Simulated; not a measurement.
# ZrGe3O8: the cell at several levels of theory, part 3 of 3

The system is ZrGe3O8 in the rutile host structure, a generated structure that needn't be the ground state.

Plane waves.

## (4) Relaxation with PBEsol

The cell of step 2 is the starting point.

input.yaml

```yaml
crystal:
  lattice:
    - [3.2129322691, -3.2845254069, 0.0]
    - [3.2129322691, 3.2845254069, 0.0]
    - [0.0, 0.0, 6.0318716616]
  atoms:
    - { symbol: Ge, position: [0.5, 0.5, 0.2579611784] }
    - { symbol: Zr, position: [0.0, 0.0, 0.0] }
    - { symbol: O, position: [0.2004441055, 0.2004441055, 0.2678394173] }
    - { symbol: O, position: [0.7995558945, 0.7995558945, 0.2678394173] }
    - { symbol: O, position: [0.6806619149, 0.3193380851, 0.0] }
    - { symbol: O, position: [0.3193380851, 0.6806619149, 0.0] }
    - { symbol: Ge, position: [0.5, 0.5, 0.7420388216] }
    - { symbol: Ge, position: [0.0, 0.0, 0.5] }
    - { symbol: O, position: [0.2004441055, 0.2004441055, 0.7321605827] }
    - { symbol: O, position: [0.7995558945, 0.7995558945, 0.7321605827] }
    - { symbol: O, position: [0.6945986285, 0.3054013715, 0.5] }
    - { symbol: O, position: [0.3054013715, 0.6945986285, 0.5] }
kpoints:
  mp_grid: { grid: [6, 6, 4] }
hamiltonian:
  xc: pbesol
scf:
  occupations: { method: fermi_dirac, width: 0.02 }
relax:
  f_tol: 0.005
  cell: {}
```

What it wrote:

```text
Engine: dft, x86_64-unknown-linux-gnu
Pseudopotentials: kind: paw
Pseudopotential: Ge, paw, valence charge 14, recommended cutoff 420 eV (normal), Ge.paw
Pseudopotential: Zr, paw, valence charge 12, recommended cutoff 420 eV (normal), Zr.paw
Pseudopotential: O, paw, valence charge 6, recommended cutoff 420 eV (normal), O.paw
Functional definition: PBEsol
  exchange = pbesol_x
  correlation = pbesol_c
Crystal: 12 atoms, lattice volume = 127.308 Å³
Basis set: ecut = 420 eV, 2485 PW (Γ), exchange–correlation on 64×64×90 points (8 copies of the dense FFT grid, shifted against one another)
Bands: 63, of which v1, the nominal top of the filled ones, is band 51 counted from 1 (50 counted from 0)
Symmetry: 8 space group operations
Space group: Cmmm (ITA 65), of the structure as read, at distance tolerance 5.0e-5 Å
k-points: 39 of 144
Non-local potential: Ge, projectors of the file, l = 0: 2, l = 1: 2, l = 2: 3, l = 3: 1
Non-local potential: Zr, projectors of the file, l = 0: 3, l = 1: 2, l = 2: 2, l = 3: 2
Non-local potential: O, projectors of the file, l = 0: 2, l = 1: 2, l = 2: 1
PAW form: soft (Blöchl's): semilocal exchange-correlation on the pseudo side does not see the compensation charge
PAW frozen core: Ge, regenerated for the run's functional, and the local potential with it (the file was generated under x = pbe(κ = 0.804, μ = 0.2195149727645171), c = pbe(β = 0.06672455060314922))
PAW frozen core: Zr, regenerated for the run's functional, and the local potential with it (the file was generated under x = pbe(κ = 0.804, μ = 0.2195149727645171), c = pbe(β = 0.06672455060314922))
PAW frozen core: O, regenerated for the run's functional, and the local potential with it (the file was generated under x = pbe(κ = 0.804, μ = 0.2195149727645171), c = pbe(β = 0.06672455060314922))
PAW one-centre angular grid: Ge, 590 points (default); XC on 64 Gauss nodes
PAW one-centre angular grid: Zr, 590 points (default); XC on 64 Gauss nodes
PAW one-centre angular grid: O, 110 points (default); XC on 64 Gauss nodes
Initial density: superposition of atomic densities (neutral atoms: chi_scale 0, normalization atom), corrected by the library's trained network
Initial wavefunctions: pseudopotential atomic-orbital guess
Functional: x = pbesol(κ = 0.804, μ = 0.12345679012345678), c = pbesol(β = 0.046)
SCF iter   1: F=—  HF=-21380.471463 eV  |F-HF|=—  |Δ(HF+E_count)|=         —  Δρ=1.55e-2  dr2=2.28e-1  ethr=1.77e-3  ⟨swp⟩=6.0  Hψ=9903  notcnv=0  defer=9
preconditioner: auto → Resta (q_TF=auto, 2.629 Å⁻¹)  ε∞=3.7  [insulator: Δε(μ)=1.420 eV  Ē_g=19.873 eV  σ=0.020 eV  W_gap=1.00  n_scr=36 (ndim 8)  ℏωp=32.9 eV  f_vac=0.020  D(μ)=0.00/eV (n_scr^D=0)  ε∞_Penn≈3.7]
SCF iter   2: F=—  HF=-21380.408315 eV  |F-HF|=—  |Δ(HF+E_count)|=   6.31e-2  Δρ=2.50e-3  dr2=6.21e-3  ethr=2.23e-4  ⟨swp⟩=2.1  Hψ=4025  notcnv=0  defer=234
SCF iter   3: F=—  HF=-21380.407824 eV  |F-HF|=—  |Δ(HF+E_count)|=   4.91e-4  Δρ=1.34e-3  dr2=1.80e-3  ethr=6.09e-6  ⟨swp⟩=3.0  Hψ=4441  notcnv=0  defer=234
SCF iter   4: F=—  HF=-21380.408055 eV  |F-HF|=—  |Δ(HF+E_count)|=   2.31e-4  Δρ=6.05e-4  dr2=3.90e-4  ethr=1.77e-6  ⟨swp⟩=2.7  Hψ=4253  notcnv=0  defer=234
SCF iter   5: F=—  HF=-21380.407936 eV  |F-HF|=—  |Δ(HF+E_count)|=   1.19e-4  Δρ=1.51e-4  dr2=2.89e-5  ethr=3.82e-7  ⟨swp⟩=2.0  Hψ=4054  notcnv=0  defer=234
SCF iter   6: F=—  HF=-21380.408302 eV  |F-HF|=—  |Δ(HF+E_count)|=   3.66e-4  Δρ=8.02e-5  dr2=7.21e-6  ethr=2.83e-8  ⟨swp⟩=2.0  Hψ=4056  notcnv=0  defer=234
SCF iter   7: F=—  HF=-21380.408302 eV  |F-HF|=—  |Δ(HF+E_count)|=   1.94e-7  Δρ=2.28e-5  dr2=5.02e-7  ethr=7.07e-9  ⟨swp⟩=2.2  Hψ=3805  notcnv=0  defer=234
SCF iter   8: F=-21380.408302 eV  HF=-21380.408302 eV  |F-HF|=6.18e-9  |Δ(HF+E_count)|=   4.46e-7  Δρ=3.64e-6  dr2=1.72e-8  ethr=9.80e-11  ⟨swp⟩=4.0  Hψ=8089  notcnv=0
SCF 1 converged in 8 iterations: F = -21380.408302 eV  dr2 = 1.72e-8
relax step   1: F+E_penalty+E_count = -21380.40830213 eV  Δ(F+E_penalty+E_count) = +0.000e0 eV  max|allowed force component| = 7.320e-2 eV/Å  Δτ_max = 0.0000 Å  P = -6.633 GPa  Ω = 127.308 Å³  (8 SCF iters, dr2 threshold 1.00e-7 eV, accepted)
Crystal: 12 atoms, lattice volume = 124.564 Å³
Basis set: ecut = 420 eV, 2441 PW (Γ), exchange–correlation on 64×64×90 points (8 copies of the dense FFT grid, shifted against one another)
Initial density: handed on by an earlier stage of this run
Initial wavefunctions: those handed on with the density
iter 1 solved again at ethr=1.96e-5 eV; its pass at ethr=3.10e-3 eV (dr2=2.00e-2 eV) is discarded
SCF iter   1: F=—  HF=-21380.498510 eV  |F-HF|=—  |Δ(HF+E_count)|=         —  Δρ=4.00e-3  dr2=2.08e-2  ethr=1.96e-5  ⟨swp⟩=2.9  Hψ=10258  notcnv=0
preconditioner: auto → Resta (q_TF=auto, 2.639 Å⁻¹)  ε∞=3.7  [insulator: Δε(μ)=1.785 eV  Ē_g=20.125 eV  σ=0.020 eV  W_gap=1.00  n_scr=36 (ndim 8)  ℏωp=33.3 eV  f_vac=0.009  D(μ)=0.00/eV (n_scr^D=0)  ε∞_Penn≈3.7]
SCF iter   2: F=—  HF=-21380.492816 eV  |F-HF|=—  |Δ(HF+E_count)|=   5.69e-3  Δρ=1.31e-3  dr2=2.91e-3  ethr=1.96e-5  ⟨swp⟩=2.6  Hψ=3867  notcnv=0
SCF iter   3: F=—  HF=-21380.492269 eV  |F-HF|=—  |Δ(HF+E_count)|=   5.47e-4  Δρ=5.56e-4  dr2=4.37e-4  ethr=2.85e-6  ⟨swp⟩=2.3  Hψ=3729  notcnv=0
SCF iter   4: F=—  HF=-21380.492485 eV  |F-HF|=—  |Δ(HF+E_count)|=   2.17e-4  Δρ=2.30e-4  dr2=6.53e-5  ethr=4.29e-7  ⟨swp⟩=2.0  Hψ=3321  notcnv=0
SCF iter   5: F=—  HF=-21380.492494 eV  |F-HF|=—  |Δ(HF+E_count)|=   8.27e-6  Δρ=1.34e-4  dr2=1.85e-5  ethr=6.40e-8  ⟨swp⟩=2.0  Hψ=3691  notcnv=0
SCF iter   6: F=-21380.492492 eV  HF=-21380.492492 eV  |F-HF|=2.58e-7  |Δ(HF+E_count)|=   1.83e-6  Δρ=3.19e-5  dr2=9.37e-7  ethr=1.18e-9  ⟨swp⟩=3.0  Hψ=9935  notcnv=0
SCF 2 converged in 6 iterations: F = -21380.492492 eV  dr2 = 9.37e-7
relax step   2: F+E_penalty+E_count = -21380.49249219 eV  Δ(F+E_penalty+E_count) = -8.419e-2 eV  max|allowed force component| = 2.144e-1 eV/Å  Δτ_max = 0.0042 Å  P = -1.783 GPa  Ω = 124.564 Å³  energy of the carried Pulay correction = +1.439e-2 eV  (6 SCF iters, dr2 threshold 1.20e-6 eV, accepted)
Crystal: 12 atoms, lattice volume = 123.393 Å³
Basis set: ecut = 420 eV, 2423 PW (Γ), exchange–correlation on 64×64×90 points (8 copies of the dense FFT grid, shifted against one another)
iter 1 solved again at ethr=5.50e-6 eV; its pass at ethr=3.10e-3 eV (dr2=5.61e-3 eV) is discarded
SCF iter   1: F=—  HF=-21380.510528 eV  |F-HF|=—  |Δ(HF+E_count)|=         —  Δρ=2.48e-3  dr2=5.12e-3  ethr=5.50e-6  ⟨swp⟩=3.7  Hψ=10007  notcnv=0
preconditioner: auto → Resta (q_TF=auto, 2.643 Å⁻¹)  ε∞=3.7  [insulator: Δε(μ)=1.864 eV  Ē_g=20.211 eV  σ=0.020 eV  W_gap=1.00  n_scr=36 (ndim 8)  ℏωp=33.4 eV  f_vac=0.010  D(μ)=0.00/eV (n_scr^D=0)  ε∞_Penn≈3.7]
SCF iter   2: F=—  HF=-21380.509357 eV  |F-HF|=—  |Δ(HF+E_count)|=   1.17e-3  Δρ=7.63e-4  dr2=3.42e-4  ethr=5.02e-6  ⟨swp⟩=2.0  Hψ=3955  notcnv=0
SCF iter   3: F=—  HF=-21380.509735 eV  |F-HF|=—  |Δ(HF+E_count)|=   3.78e-4  Δρ=3.94e-4  dr2=1.12e-4  ethr=3.36e-7  ⟨swp⟩=1.3  Hψ=2932  notcnv=0
SCF iter   4: F=—  HF=-21380.509740 eV  |F-HF|=—  |Δ(HF+E_count)|=   5.73e-6  Δρ=1.19e-4  dr2=1.42e-5  ethr=1.10e-7  ⟨swp⟩=3.0  Hψ=4416  notcnv=0
SCF iter   5: F=—  HF=-21380.509736 eV  |F-HF|=—  |Δ(HF+E_count)|=   4.17e-6  Δρ=3.54e-5  dr2=1.25e-6  ethr=1.39e-8  ⟨swp⟩=2.0  Hψ=4290  notcnv=0
SCF iter   6: F=-21380.509737 eV  HF=-21380.509737 eV  |F-HF|=3.49e-7  |Δ(HF+E_count)|=   7.22e-7  Δρ=2.15e-5  dr2=4.43e-7  ethr=1.18e-9  ⟨swp⟩=4.0  Hψ=7503  notcnv=0
SCF 3 converged in 6 iterations: F = -21380.509737 eV  dr2 = 4.43e-7
relax step   3: F+E_penalty+E_count = -21380.50973651 eV  Δ(F+E_penalty+E_count) = -1.724e-2 eV  max|allowed force component| = 6.336e-2 eV/Å  Δτ_max = 0.0081 Å  P = +0.138 GPa  Ω = 123.393 Å³  energy of the carried Pulay correction = +2.063e-2 eV  (6 SCF iters, dr2 threshold 1.20e-6 eV, accepted)
[... 8 lines left out ...]
relax step   4: F+E_penalty+E_count = -21380.51001968 eV  Δ(F+E_penalty+E_count) = -2.832e-4 eV  max|allowed force component| = 2.028e-2 eV/Å  Δτ_max = 0.0018 Å  P = +0.058 GPa  Ω = 123.415 Å³  energy of the carried Pulay correction = +2.051e-2 eV  (4 SCF iters, dr2 threshold 3.52e-7 eV, accepted)
[... 10 lines left out ...]
relax step   5: F+E_penalty+E_count = -21380.50981396 eV  Δ(F+E_penalty+E_count) = +2.057e-4 eV  max|allowed force component| = 1.427e-2 eV/Å  Δτ_max = 0.0013 Å  P = -0.100 GPa  Ω = 123.462 Å³  energy of the carried Pulay correction = +2.026e-2 eV  (5 SCF iters, dr2 threshold 1.27e-7 eV, accepted)
[... 9 lines left out ...]
relax step   6: F+E_penalty+E_count = -21380.51013915 eV  Δ(F+E_penalty+E_count) = -3.252e-4 eV  max|allowed force component| = 8.395e-3 eV/Å  Δτ_max = 0.0011 Å  P = -0.008 GPa  Ω = 123.410 Å³  energy of the carried Pulay correction = +2.054e-2 eV  (5 SCF iters, dr2 threshold 7.29e-8 eV, accepted)
[... 9 lines left out ...]
relax step   7: F+E_penalty+E_count = -21380.51015928 eV  Δ(F+E_penalty+E_count) = -2.013e-5 eV  max|allowed force component| = 9.765e-4 eV/Å  Δτ_max = 0.0004 Å  P = -0.001 GPa  Ω = 123.409 Å³  energy of the carried Pulay correction = +2.055e-2 eV  (5 SCF iters, dr2 threshold 4.40e-9 eV, accepted)
[... 10 lines left out ...]
relax step   8: F+E_penalty+E_count = -21380.49288982 eV  Δ(F+E_penalty+E_count) = +1.727e-2 eV  max|allowed force component| = 1.080e-3 eV/Å  Δτ_max = 0.0000 Å  P = -0.244 GPa  Ω = 123.409 Å³  stress off target by 2.52e-1 GPa  SCF on the basis re-selected at this cell (its energy is not comparable with the rows above)  (7 SCF iters)
[... 10 lines left out ...]
relax step   9: F+E_penalty+E_count = -21380.49369569 eV  Δ(F+E_penalty+E_count) = -8.059e-4 eV  max|allowed force component| = 1.418e-3 eV/Å  Δτ_max = 0.0004 Å  P = -0.007 GPa  Ω = 123.278 Å³  energy of the carried Pulay correction = +7.037e-4 eV  (4 SCF iters, dr2 threshold 1.59e-7 eV, accepted)
Basis set: ecut = 420 eV, 2415 PW (Γ), exchange–correlation on 64×64×80 points (8 copies of the dense FFT grid, shifted against one another)
iter 1 solved again at ethr=3.66e-9 eV; its pass at ethr=3.10e-3 eV (dr2=3.73e-6 eV) is discarded
SCF iter   1: F=—  HF=-21380.492840 eV  |F-HF|=—  |Δ(HF+E_count)|=         —  Δρ=1.69e-5  dr2=1.75e-7  ethr=3.66e-9  ⟨swp⟩=4.0  Hψ=17929  notcnv=0
preconditioner: auto → Resta (q_TF=auto, 2.643 Å⁻¹)  ε∞=3.7  [insulator: Δε(μ)=1.857 eV  Ē_g=20.204 eV  σ=0.020 eV  W_gap=1.00  n_scr=36 (ndim 8)  ℏωp=33.4 eV  f_vac=0.010  D(μ)=0.00/eV (n_scr^D=0)  ε∞_Penn≈3.7]
SCF iter   2: F=—  HF=-21380.492960 eV  |F-HF|=—  |Δ(HF+E_count)|=   1.19e-4  Δρ=8.02e-6  dr2=5.45e-8  ethr=1.72e-10  ⟨swp⟩=2.0  Hψ=4407  notcnv=0
SCF iter   3: F=—  HF=-21380.492960 eV  |F-HF|=—  |Δ(HF+E_count)|=   1.17e-8  Δρ=4.31e-6  dr2=1.79e-8  ethr=5.35e-11  ⟨swp⟩=2.2  Hψ=2936  notcnv=0
SCF iter   4: F=—  HF=-21380.492960 eV  |F-HF|=—  |Δ(HF+E_count)|=   7.55e-9  Δρ=1.40e-6  dr2=1.95e-9  ethr=1.75e-11  ⟨swp⟩=2.0  Hψ=3579  notcnv=0
SCF iter   5: F=—  HF=-21380.492960 eV  |F-HF|=—  |Δ(HF+E_count)|=  1.09e-11  Δρ=5.56e-7  dr2=2.14e-10  ethr=1.91e-12  ⟨swp⟩=2.0  Hψ=4290  notcnv=0
SCF iter   6: F=-21380.492960 eV  HF=-21380.492960 eV  |F-HF|=1.09e-11  |Δ(HF+E_count)|=  4.00e-11  Δρ=1.42e-7  dr2=1.97e-11  ethr=1.00e-12  ⟨swp⟩=4.8  Hψ=8052  notcnv=0
SCF 10 converged in 6 iterations: F = -21380.492960 eV  dr2 = 1.97e-11
relax step  10: F+E_penalty+E_count = -21380.49295972 eV  Δ(F+E_penalty+E_count) = +7.360e-4 eV  max|allowed force component| = 1.451e-3 eV/Å  Δτ_max = 0.0000 Å  P = -0.013 GPa  Ω = 123.278 Å³  stress off target by 1.87e-2 GPa  SCF on the basis re-selected at this cell (its energy is not comparable with the rows above)  (6 SCF iters)
basis re-selected at this cell: Δ(F+E_penalty+E_count) = +7.360e-4 eV, ΔP = -0.005 GPa vs the last step (what re-selecting the basis moved, of the pressure what is left beyond the Pulay correction that the steps carried, after the strain that the cell walked since its last selection, with what the two solves' SCF thresholds leave and, on support functions, any second-order correction that the steps lacked; it is no measure of the basis error at this ecutwfc). The dense FFT grid was sized anew with the basis: this SCF ran on 32×32×40 points, the steps before it on 32×32×45, so part of this shift can come from that change (see relax.cell in the input reference). This SCF's stress stands 1.87e-2 GPa from its target on what of the cell is left free (relax.cell.stress_tol is 5.00e-2 GPa) and its largest allowed force component is 1.45e-3 eV/Å (relax.f_tol is 5.00e-3 eV/Å): within both
SCF converged after 6 iterations
Free energy (F): -21380.492960 eV
Harris-Foulkes:  -21380.492960 eV  (|F-HF|=1.09e-11)
Internal energy: -21380.492960 eV  (E = F + TS)
E sigma→0 (E₀):  -21380.492960 eV
Fermi energy:    10.707251 eV
--- Per-component energies (eV) ---
  E_band       = -436.780973
  E_kinetic    = 2079.734110
  E_local      = -9885.928152  (includes V_loc(G=0)·N_el)
  E_nonlocal   = 1745.444192
  E_hartree    = 4050.362078
  E_xc         = -967.371913
  E_vxc        = -1132.858054  (∫ρ·V_xc dr)
  E_paw        = -10079.005205  (= ΣΔE_a)
  E_vpaw       = -1343.918311  (= ΣTr[D̂ρ^β])
  E_aug_tail   = 0.021128  (compensation charges beyond the density's cutoff)
  E_ewald      = -8326.951031
  E_core_change = 3.201832  (= ΣΔE_core)
  E_smearing   = -0.000000  (= −TS)
  E_closure    = 0.000000  (closes the sum)
  Σ components = -21380.492960   (vs F -21380.492960, Δ=0.00e0)
--- Forces (eV/Å), atoms counted from 1 ---
  atom   1  Ge     0.00000000     0.00000000    -0.00145149
  atom   2  Zr     0.00000000     0.00000000     0.00000000
  atom   3  O      0.00081446     0.00000000     0.00031694
  atom   4  O     -0.00081446     0.00000000     0.00031694
  atom   5  O      0.00000000     0.00024099     0.00000000
  atom   6  O      0.00000000    -0.00024099     0.00000000
  atom   7  Ge     0.00000000     0.00000000     0.00145149
  atom   8  Ge     0.00000000     0.00000000     0.00000000
  atom   9  O      0.00081446     0.00000000    -0.00031694
  atom  10  O     -0.00081446     0.00000000    -0.00031694
  atom  11  O      0.00000000     0.00095845     0.00000000
  atom  12  O      0.00000000    -0.00095845     0.00000000
  max |Σ_I F_I| component: 1.04e-17 eV/Å
--- Stress (GPa, compression-positive) ---
       -0.011597       0.000000       0.000000
        0.000000      -0.018716       0.000000
        0.000000       0.000000      -0.007228
  P = ⅓ Tr σ = -0.0125 GPa (-0.125 kbar)
--- Band table (eV; the first three rows and the last of 39) ---
  k-point 0: bands = ["-37.9165", "-16.5631", "-16.2755", "-16.1852", "-14.6127", "-14.5739", "-14.5247", "-14.4562", "-14.4196", "-14.3594", "-14.3372", "-14.3262", "-14.3061", "-14.2993", "-14.2629", "-14.2613", "-14.2594", "-14.2259", "-14.2208", "-10.2655", "-8.4414", "-7.6455", "-7.6130", "-7.4718", "-7.4122", "-7.0213", "-6.3378", "-0.2219", "0.9027", "3.7017", "4.1497", "4.3727", "4.6401", "5.1114", "5.1509", "5.1958", "5.3028", "6.0272", "6.0489", "6.1346", "6.8507", "7.3492", "7.4642", "7.4838", "7.8488", "8.1581", "8.4203", "8.4268", "9.0345", "9.1906", "9.7786", "11.6357", "12.7494", "14.9066", "14.9497", "15.3744", "15.8959", "16.8756", "18.0441", "18.7572", "18.9911", "19.6596", "19.8265"]
  k-point 1: bands = ["-37.9165", "-16.5836", "-16.2803", "-16.1854", "-14.5850", "-14.5620", "-14.4993", "-14.4515", "-14.4250", "-14.3661", "-14.3472", "-14.3270", "-14.3014", "-14.2992", "-14.2627", "-14.2599", "-14.2560", "-14.2450", "-14.2261", "-10.0748", "-8.8086", "-7.9435", "-7.6808", "-7.3267", "-7.1237", "-6.8034", "-6.4438", "-0.3855", "1.2210", "3.6904", "4.3386", "4.7608", "4.7976", "4.8628", "5.0523", "5.1094", "5.2802", "5.3503", "5.7680", "6.5966", "6.7161", "7.0888", "7.2549", "7.5663", "7.8159", "8.3543", "8.4243", "8.4710", "9.0225", "9.0713", "9.6500", "12.3782", "13.0408", "14.8584", "14.9362", "15.3040", "16.7224", "16.7544", "17.9725", "18.0127", "19.2355", "19.7584", "19.8002"]
  k-point 2: bands = ["-37.9165", "-16.6036", "-16.2852", "-16.1856", "-14.5501", "-14.5495", "-14.4686", "-14.4522", "-14.4163", "-14.4092", "-14.3535", "-14.3116", "-14.2990", "-14.2865", "-14.2800", "-14.2624", "-14.2604", "-14.2470", "-14.2349", "-9.6896", "-9.3379", "-8.1015", "-7.6823", "-7.2150", "-6.9477", "-6.6536", "-6.5755", "-0.5001", "1.5214", "4.0083", "4.0778", "4.5610", "4.7153", "4.9723", "5.0273", "5.2267", "5.5649", "5.6772", "5.7132", "5.9857", "6.0124", "6.9321", "7.1902", "7.6549", "7.7410", "8.4289", "8.7108", "8.8792", "8.8905", "8.9859", "9.4003", "13.2184", "13.2789", "14.8139", "14.9228", "15.0093", "16.8321", "17.6365", "17.7835", "18.3165", "18.6936", "18.9792", "19.4358"]
  k-point 38: bands = ["-37.9156", "-16.5954", "-16.3029", "-16.2125", "-14.5517", "-14.5018", "-14.4713", "-14.4710", "-14.4542", "-14.4088", "-14.3534", "-14.3169", "-14.2934", "-14.2892", "-14.2802", "-14.2617", "-14.2603", "-14.2475", "-14.2346", "-9.0673", "-8.5517", "-8.2564", "-8.0395", "-7.7151", "-7.3992", "-7.0711", "-6.6667", "0.9573", "1.0980", "2.3631", "4.0725", "4.0942", "4.5378", "4.8705", "5.0026", "5.0033", "5.7014", "5.8409", "5.8411", "7.0659", "7.2250", "7.6110", "8.0308", "8.2384", "8.2397", "8.2918", "8.4016", "8.4149", "8.6430", "8.8565", "8.8636", "13.3368", "14.2997", "14.3909", "14.6440", "14.6738", "15.2950", "18.0527", "18.6990", "18.7443", "19.4474", "19.9710", "20.1298"]
--- Relaxed structure (8 steps of the walk, 8 accepted, 2 SCFs on fresh bases) ---
  F+E_penalty+E_count = -21380.49295972 eV   max|allowed force component| = 1.451e-3 eV/Å   (the final SCF, on the basis selected at the relaxed cell)
  cell:  # Å, volume = 123.2778 Å³
    - [3.174140114594224, -3.245413265254327, 0.0]
    - [3.174140114594224, 3.245413265254327, 0.0]
    - [0.0, 0.0, 5.983545948994742]
  atoms:
    - { symbol: Ge, position: [0.5, 0.5, 0.25805016482575294] }
    - { symbol: Zr, position: [-3.53042205204629e-21, -4.9058137730336615e-21, 2.883418419030956e-20] }
    - { symbol: O, position: [0.20123228286240075, 0.20123228286240075, 0.2683817633661669] }
    - { symbol: O, position: [0.7987677171375991, 0.7987677171375991, 0.2683817633661669] }
    - { symbol: O, position: [0.6805632785135503, 0.31943672148645, 2.883418419030956e-20] }
    - { symbol: O, position: [0.31943672148645, 0.6805632785135503, 2.883418419030956e-20] }
    - { symbol: Ge, position: [0.5, 0.5, 0.7419498351742471] }
    - { symbol: Ge, position: [-3.53042205204641e-21, -4.905813773033782e-21, 0.5] }
    - { symbol: O, position: [0.20123228286240075, 0.20123228286240075, 0.7316182366338329] }
    - { symbol: O, position: [0.7987677171375991, 0.7987677171375991, 0.7316182366338329] }
    - { symbol: O, position: [0.6956262954579195, 0.30437370454208046, 0.5] }
    - { symbol: O, position: [0.30437370454208046, 0.6956262954579195, 0.5] }
```

Wall time 32 s (1 × NVIDIA H100 80GB HBM3 with 2 threads of AMD EPYC 7R13 (Zen 3), shared host); peak host memory 1.2 GiB.

The path of the relaxation:

```
step  energy change (meV/atom)  largest force (eV/Å)  pressure (GPa)  volume (Å³/atom)
   1                       0.0                0.0732           -6.63            10.609
   2                      -7.0                0.2144           -1.78            10.380
   3                      -8.5                0.0634            0.14            10.283
   4                      -8.5                0.0203            0.06            10.285
   5                      -8.5                0.0143           -0.10            10.289
   6                      -8.5                0.0084           -0.01            10.284
   7                      -8.5                0.0010            0.00            10.284
   8                      -7.0                0.0011           -0.24            10.284
   9                      -7.1                0.0014           -0.01            10.273
  10                      -7.1                0.0015           -0.01            10.273
```

Steps 8, 10 solve the same cell on a plane-wave basis chosen anew, so the energy can jump there without a move.

The table lists every geometry solved, with passes on a fresh basis, whose energies don't compare exactly with the rows above.

|  | before | after | change |
| --- | --- | --- | --- |
| a (Å) | 6.426 | 6.348 | -1.21 % |
| b (Å) | 6.569 | 6.491 | -1.19 % |
| c (Å) | 6.032 | 5.984 | -0.80 % |
| volume (Å³/atom) | 10.609 | 10.273 | -3.17 % |
| shortest distance (Å) | 1.903 | 1.885 | -0.93 % |
| space group | Cmmm | Cmmm | same |

## (5) The cells side by side

The summary covers parts 1 to 3.

| level | a (Å) | b (Å) | c (Å) | volume (Å³/atom) | space group | SCF geometries |
| --- | --- | --- | --- | --- | --- | --- |
| PBE | 6.426 | 6.569 | 6.032 | 10.609 | Cmmm | 10 |
| r2SCAN | 6.326 | 6.481 | 5.971 | 10.200 | Cmmm | 7 |
| PBEsol | 6.348 | 6.491 | 5.984 | 10.273 | Cmmm | 10 |

In words: The first relaxation changed the volume by -8.7 % from the start. The volume runs from r2SCAN (least) to PBE (most), a spread of 4.0 %, or 1.3 % in length if all axes shared it alike.
